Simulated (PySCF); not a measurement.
# C₃H₉AlO: core binding energies at several levels of theory, part 3 of 4

PySCF 2.14.0. Atoms count from 0. Earlier steps stand in the parts before.

## Step 8: Core-electron binding energies: SCAN, X2C

What the job is given:

```
{"job": {"kind": "xps", "basis": "pcX-1"}, "charge": 0, "multiplicity": 1}
C     -2.685076     0.268627    -0.079156
C     -1.340834    -0.129347    -0.689287
Al     0.233997     0.150957     0.435112
O      1.745190    -0.295841    -0.210047
C      3.078719    -0.279475     0.169535
H     -3.527233     0.080191    -0.765393
H     -2.896743    -0.285744     0.849548
H     -2.718603     1.339294     0.180912
H     -1.347714    -1.195992    -0.981737
H     -1.169788     0.411825    -1.638467
H      0.202323     0.760871     1.907391
H      3.497413    -1.302265     0.178466
H      3.683036     0.311166    -0.542289
H      3.238256     0.150364     1.177819
```

Level: delta-SCF UKS SCAN, pcX-1 on the ionised atom, pcseg-1 elsewhere, spin-free X2C.

What it wrote:

```text
ground state, core basis on atom 0 (C), 129 functions
  cycle   1  E = -437.60387147  |g| = 8.21e-01
  cycle   2  E = -437.01683053  |g| = 1.80e+00
  cycle   3  E = -437.73551445  |g| = 2.83e-01
  cycle   4  E = -437.75348535  |g| = 9.20e-02
  cycle   5  E = -437.75571294  |g| = 1.50e-02
  cycle   6  E = -437.75578389  |g| = 3.31e-03
  cycle   7  E = -437.75578847  |g| = 1.91e-03
  cycle   8  E = -437.75578947  |g| = 2.79e-04
  E(ground) = -437.79684439 Eh
hole in C 1s of atom 0
  cycle   1  E = -426.52411428  |g| = 1.50e+00
  cycle   2  E = -425.90400698  |g| = 1.75e+00
  cycle   3  E = -427.02609956  |g| = 3.56e-01
  cycle   4  E = -427.04494562  |g| = 2.87e-01
  cycle   5  E = -427.07677083  |g| = 6.66e-02
  cycle   6  E = -427.07857618  |g| = 8.48e-03
  cycle   7  E = -427.07861644  |g| = 4.85e-03
  cycle   8  E = -427.07863304  |g| = 1.78e-03
  cycle   9  E = -427.07863632  |g| = 6.35e-04
  cycle  10  E = -427.07863671  |g| = 3.26e-04
  E(ion) = -427.11852097 Eh   <S^2> = 0.7679   hole on atom = 1.000   binding energy = 290.572 eV
ground state, core basis on atom 1 (C), 129 functions
  cycle   1  E = -437.75528314  |g| = 4.48e-02
  cycle   2  E = -437.75492184  |g| = 5.69e-02
  cycle   3  E = -437.75573194  |g| = 3.73e-03
  cycle   4  E = -437.75573512  |g| = 3.26e-03
  cycle   5  E = -437.75573806  |g| = 6.51e-04
  cycle   6  E = -437.75573807  |g| = 2.79e-04
  E(ground) = -437.79702681 Eh
hole in C 1s of atom 1
  cycle   1  E = -426.53858495  |g| = 1.51e+00
  cycle   2  E = -425.91681893  |g| = 1.77e+00
  cycle   3  E = -427.06377240  |g| = 3.39e-01
  cycle   4  E = -427.09491431  |g| = 1.96e-01
  cycle   5  E = -427.10848063  |g| = 7.55e-02
  cycle   6  E = -427.11074904  |g| = 1.11e-02
  cycle   7  E = -427.11081133  |g| = 4.36e-03
  cycle   8  E = -427.11082392  |g| = 1.36e-03
  cycle   9  E = -427.11082516  |g| = 5.37e-04
  cycle  10  E = -427.11082545  |g| = 1.91e-04
  E(ion) = -427.15064287 Eh   <S^2> = 0.7681   hole on atom = 1.000   binding energy = 289.703 eV
ground state, core basis on atom 2 (Al), 141 functions
  cycle   1  E = -437.83409362  |g| = 1.56e-01
  cycle   2  E = -437.83392291  |g| = 5.56e-02
  cycle   3  E = -437.83396179  |g| = 4.46e-02
  cycle   4  E = -437.83447810  |g| = 9.48e-03
  cycle   5  E = -437.83449540  |g| = 1.08e-03
  cycle   6  E = -437.83449366  |g| = 3.07e-04
  E(ground) = -437.83815799 Eh
hole in Al 1s of atom 2
  cycle   1  E = -379.26084160  |g| = 3.97e+00
  cycle   2  E = -379.17029313  |g| = 2.10e+00
  cycle   3  E = -379.79257884  |g| = 9.33e-01
  cycle   4  E = -380.16396539  |g| = 4.78e-01
  cycle   5  E = -380.23806005  |g| = 1.79e-01
  cycle   6  E = -380.25263586  |g| = 4.72e-02
  cycle   7  E = -380.25358675  |g| = 1.66e-02
  cycle   8  E = -380.25373509  |g| = 4.58e-03
  cycle   9  E = -380.25374497  |g| = 1.43e-03
  cycle  10  E = -380.25374734  |g| = 2.82e-04
  E(ion) = -380.26123764 Eh   <S^2> = 0.7523   hole on atom = 1.000   binding energy = 1566.748 eV
hole in Al 2p of atom 2
  cycle   1  E = -434.59371052  |g| = 1.06e+00
  cycle   2  E = -434.41860510  |g| = 1.03e+00
  cycle   3  E = -434.74602428  |g| = 4.90e-01
  cycle   4  E = -434.85621874  |g| = 1.38e-01
  cycle   5  E = -434.86241643  |g| = 5.84e-02
  cycle   6  E = -434.86402338  |g| = 2.21e-02
  cycle   7  E = -434.86426750  |g| = 5.70e-03
  cycle   8  E = -434.86428356  |g| = 2.34e-03
  cycle   9  E = -434.86428554  |g| = 6.01e-04
  cycle  10  E = -434.86428663  |g| = 1.89e-04
  E(ion) = -434.87495538 Eh   <S^2> = 0.7541   hole on atom = 1.003   binding energy = 80.633 eV
  2p3/2 = 80.179 eV   2p1/2 = 80.740 eV
ground state, core basis on atom 3 (O), 129 functions
  cycle   1  E = -437.75902441  |g| = 2.99e-02
  cycle   2  E = -437.75884309  |g| = 3.91e-02
  cycle   3  E = -437.75909052  |g| = 1.23e-02
  cycle   4  E = -437.75911559  |g| = 1.63e-03
  cycle   5  E = -437.75911511  |g| = 2.40e-04
  E(ground) = -437.79688801 Eh
hole in O 1s of atom 3
  cycle   1  E = -417.18929604  |g| = 2.22e+00
  cycle   2  E = -416.73961743  |g| = 2.17e+00
  cycle   3  E = -417.95462855  |g| = 4.04e-01
  cycle   4  E = -417.99293041  |g| = 1.60e-01
  cycle   5  E = -418.00629297  |g| = 5.07e-02
  cycle   6  E = -418.00768717  |g| = 7.17e-03
  cycle   7  E = -418.00770664  |g| = 3.93e-03
  cycle   8  E = -418.00771548  |g| = 8.30e-04
  cycle   9  E = -418.00771553  |g| = 2.00e-04
  E(ion) = -418.04796540 Eh   <S^2> = 0.7612   hole on atom = 1.000   binding energy = 537.396 eV
ground state, core basis on atom 4 (C), 129 functions
  cycle   1  E = -437.75559927  |g| = 4.52e-02
  cycle   2  E = -437.75476039  |g| = 7.57e-02
  cycle   3  E = -437.75599782  |g| = 1.04e-02
  cycle   4  E = -437.75601450  |g| = 4.66e-03
  cycle   5  E = -437.75601851  |g| = 2.33e-04
  E(ground) = -437.79627085 Eh
hole in C 1s of atom 4
  cycle   1  E = -426.47537439  |g| = 1.49e+00
  cycle   2  E = -424.01712479  |g| = 2.36e+00
  cycle   3  E = -426.52327076  |g| = 1.02e+00
  cycle   4  E = -426.94430776  |g| = 4.44e-01
  cycle   5  E = -427.01220146  |g| = 1.38e-01
  cycle   6  E = -427.01769221  |g| = 6.37e-02
  cycle   7  E = -427.01986513  |g| = 1.03e-02
  cycle   8  E = -427.01993727  |g| = 3.08e-03
  cycle   9  E = -427.01994535  |g| = 1.33e-03
  cycle  10  E = -427.01994727  |g| = 7.27e-04
  cycle  11  E = -427.01994667  |g| = 3.39e-04
  E(ion) = -427.06030255 Eh   <S^2> = 0.7708   hole on atom = 1.000   binding energy = 292.141 eV
```

Wall time 32 s (1 thread of Arm Neoverse V1, shared host); peak memory 0.49 GiB.

The holes in one table. −ε is the ground-state orbital energy:

| hole | stands for | environment | ΔSCF (eV; 2p as the shell's mean) | −ε (eV) | ⟨S²⟩ |
| --- | --- | --- | --- | --- | --- |
| C1s on C0 | C0 | methyl carbon | 290.57 | 273.3 | 0.768 |
| C1s on C1 | C1 | sp3 CH2 bonded to Al | 289.70 | 272.9 | 0.768 |
| Al1s on Al2 | Al2 | aluminium bonded to C, O, H | 1566.75 | 1517.8 | 0.752 |
| Al2p on Al2 | Al2 | aluminium bonded to C, O, H | 80.37 | 70.4 | 0.754 |
| O1s on O3 | O3 | oxygen bonded to C, Al | 537.40 | 515.7 | 0.761 |
| C1s on C4 | C4 | methyl carbon bonded to O | 292.14 | 274.6 | 0.771 |

With the spin-orbit splitting: Al2 2p3/2 80.18, 2p1/2 80.74 eV. The table gives each 2p level as the mean over the whole 2p shell (two parts 2p3/2, one part 2p1/2), which differs a little from the single hole in the log.

## Step 9: X-ray photoelectron lines: SCAN, X2C

Same as in step 8 but for these lines:

```diff
@@ -1,2 +1,2 @@
-{"job": {"kind": "xps", "basis": "pcX-1"}, "charge": 0, "multiplicity": 1}
+{"job": {"kind": "xps", "basis": "def2-TZVP"}, "charge": 0, "multiplicity": 1}
 C     -2.685076     0.268627    -0.079156
```

Method: delta-SCF UKS SCAN, def2-TZVP on the ionised atom, pcseg-1 elsewhere, spin-free X2C.

What it wrote:

```text
ground state, core basis on atom 0 (C), 136 functions
  cycle   1  E = -437.61806504  |g| = 8.28e-01
  cycle   2  E = -437.02508367  |g| = 1.81e+00
  cycle   3  E = -437.75271177  |g| = 2.86e-01
  cycle   4  E = -437.77097048  |g| = 9.29e-02
  cycle   5  E = -437.77326364  |g| = 1.57e-02
  cycle   6  E = -437.77334617  |g| = 3.08e-03
  cycle   7  E = -437.77334708  |g| = 1.86e-03
  cycle   8  E = -437.77334732  |g| = 3.14e-04
  E(ground) = -437.81485322 Eh
hole in C 1s of atom 0
  cycle   1  E = -426.54006915  |g| = 1.46e+00
  cycle   2  E = -425.79057486  |g| = 1.70e+00
  cycle   3  E = -426.98935070  |g| = 4.49e-01
  cycle   4  E = -427.01781642  |g| = 3.96e-01
  cycle   5  E = -427.07947313  |g| = 7.30e-02
  cycle   6  E = -427.08176181  |g| = 1.22e-02
  cycle   7  E = -427.08184140  |g| = 5.86e-03
  cycle   8  E = -427.08186538  |g| = 2.33e-03
  cycle   9  E = -427.08187038  |g| = 7.51e-04
  cycle  10  E = -427.08187046  |g| = 3.40e-04
  E(ion) = -427.12184000 Eh   <S^2> = 0.7668   hole on atom = 1.000   binding energy = 290.972 eV
ground state, core basis on atom 1 (C), 136 functions
  cycle   1  E = -437.77529748  |g| = 2.12e-02
  cycle   2  E = -437.77524308  |g| = 2.50e-02
  cycle   3  E = -437.77540433  |g| = 2.78e-03
  cycle   4  E = -437.77540677  |g| = 1.54e-03
  cycle   5  E = -437.77540546  |g| = 5.44e-04
  cycle   6  E = -437.77540667  |g| = 1.36e-04
  E(ground) = -437.81706740 Eh
hole in C 1s of atom 1
  cycle   1  E = -426.55614475  |g| = 1.47e+00
  cycle   2  E = -425.97056943  |g| = 1.63e+00
  cycle   3  E = -427.04882765  |g| = 3.82e-01
  cycle   4  E = -427.09818775  |g| = 1.98e-01
  cycle   5  E = -427.11272339  |g| = 6.55e-02
  cycle   6  E = -427.11447114  |g| = 1.15e-02
  cycle   7  E = -427.11453789  |g| = 4.13e-03
  cycle   8  E = -427.11455088  |g| = 1.57e-03
  cycle   9  E = -427.11455248  |g| = 5.13e-04
  cycle  10  E = -427.11455258  |g| = 2.04e-04
  E(ion) = -427.15437035 Eh   <S^2> = 0.7670   hole on atom = 1.000   binding energy = 290.147 eV
ground state, core basis on atom 2 (Al), 138 functions
  cycle   1  E = -437.80141099  |g| = 3.90e-02
  cycle   2  E = -437.80140999  |g| = 3.48e-02
  cycle   3  E = -437.80160217  |g| = 1.15e-02
  cycle   4  E = -437.80162655  |g| = 2.53e-03
  cycle   5  E = -437.80162756  |g| = 1.02e-03
  cycle   6  E = -437.80162821  |g| = 1.26e-04
  E(ground) = -437.80638668 Eh
hole in Al 1s of atom 2
  cycle   1  E = -379.21611712  |g| = 2.90e+00
  cycle   2  E = -379.13773279  |g| = 1.81e+00
  cycle   3  E = -379.74772693  |g| = 8.30e-01
  cycle   4  E = -380.09005478  |g| = 2.80e-01
  cycle   5  E = -380.11318148  |g| = 1.29e-01
  cycle   6  E = -380.12105011  |g| = 4.06e-02
  cycle   7  E = -380.12186609  |g| = 9.63e-03
  cycle   8  E = -380.12191092  |g| = 3.36e-03
  cycle   9  E = -380.12191737  |g| = 1.28e-03
  cycle  10  E = -380.12191699  |g| = 2.18e-04
  E(ion) = -380.13024008 Eh   <S^2> = 0.7520   hole on atom = 1.000   binding energy = 1569.448 eV
hole in Al 2p of atom 2
  cycle   1  E = -434.56148983  |g| = 1.04e+00
  cycle   2  E = -434.40915285  |g| = 9.63e-01
  cycle   3  E = -434.70676248  |g| = 4.91e-01
  cycle   4  E = -434.81893000  |g| = 1.28e-01
  cycle   5  E = -434.82510244  |g| = 5.04e-02
  cycle   6  E = -434.82623469  |g| = 2.06e-02
  cycle   7  E = -434.82644531  |g| = 5.39e-03
  cycle   8  E = -434.82646012  |g| = 1.79e-03
  cycle   9  E = -434.82646173  |g| = 6.29e-04
  cycle  10  E = -434.82646234  |g| = 1.82e-04
  E(ion) = -434.83859240 Eh   <S^2> = 0.7542   hole on atom = 1.003   binding energy = 80.758 eV
  2p3/2 = 80.300 eV   2p1/2 = 80.861 eV
ground state, core basis on atom 3 (O), 136 functions
  cycle   1  E = -437.80280651  |g| = 5.98e-02
  cycle   2  E = -437.80066542  |g| = 1.23e-01
  cycle   3  E = -437.80338593  |g| = 6.05e-03
  cycle   4  E = -437.80339377  |g| = 1.41e-03
  cycle   5  E = -437.80339257  |g| = 4.33e-04
  E(ground) = -437.84190538 Eh
hole in O 1s of atom 3
  cycle   1  E = -417.22502691  |g| = 2.14e+00
  cycle   2  E = -416.80292634  |g| = 1.96e+00
  cycle   3  E = -417.95140272  |g| = 4.66e-01
  cycle   4  E = -418.01453362  |g| = 1.60e-01
  cycle   5  E = -418.02736185  |g| = 5.85e-02
  cycle   6  E = -418.02923192  |g| = 5.68e-03
  cycle   7  E = -418.02924389  |g| = 3.93e-03
  cycle   8  E = -418.02925351  |g| = 8.06e-04
  cycle   9  E = -418.02925240  |g| = 2.07e-04
  E(ion) = -418.06999096 Eh   <S^2> = 0.7612   hole on atom = 1.000   binding energy = 538.021 eV
ground state, core basis on atom 4 (C), 136 functions
  cycle   1  E = -437.77447261  |g| = 8.18e-02
  cycle   2  E = -437.77063127  |g| = 1.63e-01
  cycle   3  E = -437.77570104  |g| = 5.16e-03
  cycle   4  E = -437.77570673  |g| = 1.66e-03
  cycle   5  E = -437.77570708  |g| = 6.75e-04
  cycle   6  E = -437.77570824  |g| = 8.76e-05
  E(ground) = -437.81626588 Eh
hole in C 1s of atom 4
  cycle   1  E = -426.49428571  |g| = 1.46e+00
  cycle   2  E = -424.08336408  |g| = 2.21e+00
  cycle   3  E = -426.46820390  |g| = 1.07e+00
  cycle   4  E = -426.94192329  |g| = 4.57e-01
  cycle   5  E = -427.01753623  |g| = 1.44e-01
  cycle   6  E = -427.02355139  |g| = 6.88e-02
  cycle   7  E = -427.02615217  |g| = 1.18e-02
  cycle   8  E = -427.02623745  |g| = 3.58e-03
  cycle   9  E = -427.02624980  |g| = 1.51e-03
  cycle  10  E = -427.02625254  |g| = 8.37e-04
  cycle  11  E = -427.02625310  |g| = 3.66e-04
  E(ion) = -427.06666450 Eh   <S^2> = 0.7700   hole on atom = 1.000   binding energy = 292.512 eV
```

Run time: 37 s. Hardware: 1 thread of Arm Neoverse V1, shared host; peak memory 0.49 GiB.

Binding energies by hole, beside the orbital energy of the ground state; the difference holds orbital relaxation and, for a density functional, its self-interaction error:

| hole | stands for | environment | ΔSCF (eV; 2p as the shell's mean) | −ε (eV) | ⟨S²⟩ |
| --- | --- | --- | --- | --- | --- |
| C1s on C0 | C0 | methyl carbon | 290.97 | 273.3 | 0.767 |
| C1s on C1 | C1 | sp3 CH2 bonded to Al | 290.15 | 272.9 | 0.767 |
| Al1s on Al2 | Al2 | aluminium bonded to C, O, H | 1569.45 | 1518.4 | 0.752 |
| Al2p on Al2 | Al2 | aluminium bonded to C, O, H | 80.49 | 70.4 | 0.754 |
| O1s on O3 | O3 | oxygen bonded to C, Al | 538.02 | 515.9 | 0.761 |
| C1s on C4 | C4 | methyl carbon bonded to O | 292.51 | 274.6 | 0.770 |

With the spin-orbit splitting: Al2 2p3/2 80.30, 2p1/2 80.86 eV. The table gives each 2p level as the mean over the whole 2p shell (two parts 2p3/2, one part 2p1/2), which differs a little from the single hole in the log.

(Continued in part 4 of 4.)
